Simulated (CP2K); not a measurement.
# CH7BGe (SMILES C[BH][GeH3]): PM6

Aim: the energy change on altering one bond length of CH7BGe at PM6, from 2 runs. 

The calculation is run with CP2K 2026.2.

3 further runs of the same task are left out: 3 set aside as unsound or not needed.

### 1 Starting point

The species is CH7BGe (10 atoms), meant as a singlet with charge 0. As SMILES, `C[BH][GeH3]`. Geometry: relaxed at PBE0-D4/def2-TZVP.

Bond lengths: C1–B2 1.548 Å, B2–Ge3 2.066 Å, C1–H4 1.093 Å, C1–H5 1.106 Å, C1–H6 1.091 Å, B2–H7 1.200 Å, Ge3–H8 1.544 Å, Ge3–H9 1.542 Å, Ge3–H10 1.542 Å. Some angles: C1–B2–Ge3 123.5°, C1–B2–H7 119.3°, Ge3–B2–H7 117.1°, B2–C1–H4 114.7°, B2–C1–H5 102.9°, B2–C1–H6 116.2°, B2–Ge3–H8 109.4°, B2–Ge3–H9 113.8°, B2–Ge3–H10 112.1°, H4–C1–H5 105.3°.

### 2 A single-point energy at PM6

molecule.xyz reads:

```xyz
10

C     -1.211300     0.848000    -0.579700
B     -0.013900    -0.123000    -0.719700
Ge     1.111300    -0.784600     0.881600
H     -1.972600     0.748500    -1.357000
H     -0.747300     1.837300    -0.749600
H     -1.677100     0.898700     0.405800
H      0.326000    -0.481700    -1.813000
H      0.918400    -2.307400     1.048300
H      0.729200    -0.128900     2.224000
H      2.620500    -0.558300     0.662100
```

gas.inp reads:

```
&GLOBAL
  PROJECT gas
  RUN_TYPE ENERGY
  PRINT_LEVEL MEDIUM
&END GLOBAL

&FORCE_EVAL
  METHOD QS
  &DFT
    CHARGE 0
    MULTIPLICITY 1
    &QS
      METHOD PM6
      EPS_DEFAULT 1.0E-10
      &SE
        &COULOMB
          CUTOFF [angstrom] 50
          RC_RANGE [angstrom] 0
        &END COULOMB
        &EXCHANGE
          CUTOFF [angstrom] 50
          RC_RANGE [angstrom] 0
        &END EXCHANGE
      &END SE
    &END QS
    &POISSON
      PERIODIC NONE
      POISSON_SOLVER ANALYTIC
    &END POISSON
    &SCF
      SCF_GUESS ATOMIC
      EPS_SCF 1.0E-06
      MAX_SCF 150
      ADDED_MOS 4
      &DIAGONALIZATION
        ALGORITHM STANDARD
      &END DIAGONALIZATION
      &MIXING
        METHOD DIRECT_P_MIXING
        ALPHA 0.4
      &END MIXING
    &END SCF
    &PRINT
      &MOMENTS
        PERIODIC F
        REFERENCE COM
        MAX_MOMENT 1
      &END MOMENTS
      &MO ON
        ENERGIES T
        OCCUPATION_NUMBERS T
        NDIGITS 6
        &EACH
          QS_SCF 0
        &END EACH
        ADD_LAST NUMERIC
      &END MO
      &HIRSHFELD OFF
      &END HIRSHFELD
    &END PRINT
  &END DFT
  &SUBSYS
    &CELL
      ABC [angstrom] 16.6 16.1 16
      PERIODIC NONE
    &END CELL
    &TOPOLOGY
      COORD_FILE_NAME molecule.xyz
      COORD_FILE_FORMAT XYZ
      &CENTER_COORDINATES
      &END CENTER_COORDINATES
    &END TOPOLOGY
  &END SUBSYS
&END FORCE_EVAL
```

On the command line:

```console
$ OMP_NUM_THREADS=1 cp2k.psmp -i gas.inp > gas.out 2>&1
```

Log:

```text
CP2K| version string:                                       CP2K version 2026.2
[...]
 GLOBAL| Method name                                                        CP2K
[...]
 GLOBAL| Run type                                                         ENERGY
[...]
                             - Atoms:                                         10
[...]
                             - Spherical basis functions:                     19
[...]
 Number of electrons:                                                         18
[...]
     1 P_Mix/Diag. 0.40E+00    0.0     0.85211894        -8.2071249335 -8.21E+00
[...]
    16 DIIS/Diag.  0.13E-06    0.0     0.00000033       -13.0008887755 -6.54E-12
  *** SCF run converged in    16 steps ***
  Core-core repulsion energy [eV]:                            769.61050370224029
  Core Hamiltonian energy [eV]:                              -532.96102887479469
  Two-electron integral energy [eV]:                        -1180.84329955042085
  Electronic energy [eV]:                                   -1123.38267865000489
  Total energy [eV]:                                         -353.77217494776482
  Atomic reference energy [eV]:                               353.13115034783084
  Heat of formation [kcal/mol]:                               -14.78237961940659
[...]
 SE_DIPOLE| Moment [Debye]          0.64767946      -0.79738554       0.62204048
 SE_DIPOLE| Derivative [a.u.]       0.00000000       0.00000000       0.00000000
 ENERGY| Total FORCE_EVAL ( QS ) energy [hartree]            -13.000888775545576
[...]
```

Wall time 0.22 s (1 thread of Arm Neoverse V2, shared host).

### 3 The distorted shape, same level

molecule.xyz reads:

```xyz
10

C     -0.830671     0.897747    -0.191072
B      0.366729    -0.073253    -0.331072
Ge     1.491929    -0.734853     1.270228
H     -1.972600     0.748500    -1.357000
H     -0.366671     1.887047    -0.360972
H     -1.296471     0.948447     0.794428
H      0.706629    -0.431953    -1.424372
H      1.299029    -2.257653     1.436928
H      1.109829    -0.079153     2.612628
H      3.001129    -0.508553     1.050728
```

qs.inp reads:

```
&GLOBAL
   PROJECT qs
   RUN_TYPE ENERGY
   PRINT_LEVEL MEDIUM
&END GLOBAL

&FORCE_EVAL
   METHOD QUICKSTEP
   &DFT
      CHARGE 0
      MULTIPLICITY 1
      &QS
         METHOD PM6
         EPS_DEFAULT 1.0E-10
         &SE
            &COULOMB
               CUTOFF [angstrom] 50
               RC_RANGE [angstrom] 0
            &END COULOMB
            &EXCHANGE
               CUTOFF [angstrom] 50
               RC_RANGE [angstrom] 0
            &END EXCHANGE
         &END SE
      &END QS
      &POISSON
         PERIODIC NONE
         POISSON_SOLVER ANALYTIC
      &END POISSON
      &SCF
         SCF_GUESS ATOMIC
         EPS_SCF 1.0E-06
         MAX_SCF 150
         ADDED_MOS 4
         &DIAGONALIZATION
            ALGORITHM STANDARD
         &END DIAGONALIZATION
         &MIXING
            METHOD DIRECT_P_MIXING
            ALPHA 0.4
         &END MIXING
      &END SCF
      &PRINT
         &MOMENTS
            PERIODIC F
            REFERENCE COM
            MAX_MOMENT 1
         &END MOMENTS
         &MO ON
            ENERGIES T
            OCCUPATION_NUMBERS T
            NDIGITS 6
            &EACH
               QS_SCF 0
            &END EACH
            ADD_LAST NUMERIC
         &END MO
         &HIRSHFELD OFF
         &END HIRSHFELD
      &END PRINT
   &END DFT
   ! atoms, cell and kinds
   &SUBSYS
      &CELL
         ABC [angstrom] 17 16.1 16
         PERIODIC NONE
      &END CELL
      &TOPOLOGY
         COORD_FILE_NAME molecule.xyz
         COORD_FILE_FORMAT XYZ
         &CENTER_COORDINATES
         &END CENTER_COORDINATES
      &END TOPOLOGY
   &END SUBSYS
&END FORCE_EVAL
```

On the command line:

```console
$ OMP_NUM_THREADS=1 cp2k.psmp -i qs.inp > qs.out 2>&1
```

Log:

```text
CP2K| version string:                                       CP2K version 2026.2
[...]
 GLOBAL| Method name                                                        CP2K
[...]
 GLOBAL| Run type                                                         ENERGY
[...]
                             - Atoms:                                         10
[...]
                             - Spherical basis functions:                     19
[...]
 Number of electrons:                                                         18
[...]
     1 P_Mix/Diag. 0.40E+00    0.0     0.85148387        -8.3651048921 -8.37E+00
[...]
    18 DIIS/Diag.  0.31E-06    0.0     0.00000087       -12.9143240839 -1.61E-12
  *** SCF run converged in    18 steps ***
  Core-core repulsion energy [eV]:                            749.81280708239603
  Core Hamiltonian energy [eV]:                              -526.90420806447423
  Two-electron integral energy [eV]:                        -1148.65045782677225
  Electronic energy [eV]:                                   -1101.22943697786059
  Total energy [eV]:                                         -351.41662989546438
  Atomic reference energy [eV]:                               353.13115034783084
  Heat of formation [kcal/mol]:                                39.53778403313753
[...]
 SE_DIPOLE| Moment [Debye]          1.12580019      -0.80335372       1.00042363
 SE_DIPOLE| Derivative [a.u.]       0.00000000       0.00000000       0.00000000
 ENERGY| Total FORCE_EVAL ( QS ) energy [hartree]            -12.914324083918071
[...]
```

Wall time 0.22 s (1 thread of Arm Neoverse V2, shared host).

### 4 Summary of results

Level: PM6.

| quantity | value |
| --- | --- |
| first shape: total energy | -13.00089 Eh |
| first shape: dipole moment | 1.20 D |
| first shape: HOMO energy | -9.76 eV |
| first shape: LUMO energy | -0.01 eV |
| first shape: HOMO–LUMO gap | 9.76 eV |
| first shape: heat of formation | -14.8 kcal/mol |
| distorted shape: total energy | -12.91432 Eh |
| distorted shape: dipole moment | 1.71 D |
| distorted shape: HOMO energy | -9.48 eV |
| distorted shape: LUMO energy | 0.04 eV |
| distorted shape: HOMO–LUMO gap | 9.52 eV |
| distorted shape: heat of formation | 39.5 kcal/mol |
| energy change with the C1–H4 bond stretched from 1.093 to 1.639 Å | 2.356 eV |

In words: One bond (distorted shape) is far stretched, which a spin-restricted single reference describes badly. With the C1–H4 bond stretched from 1.093 to 1.639 Å the energy rises by 2.36 eV (227 kJ/mol). The first shape isn't relaxed at this level, so the change isn't measured from a minimum. A restricted reference can't describe the breaking bond well at this length.
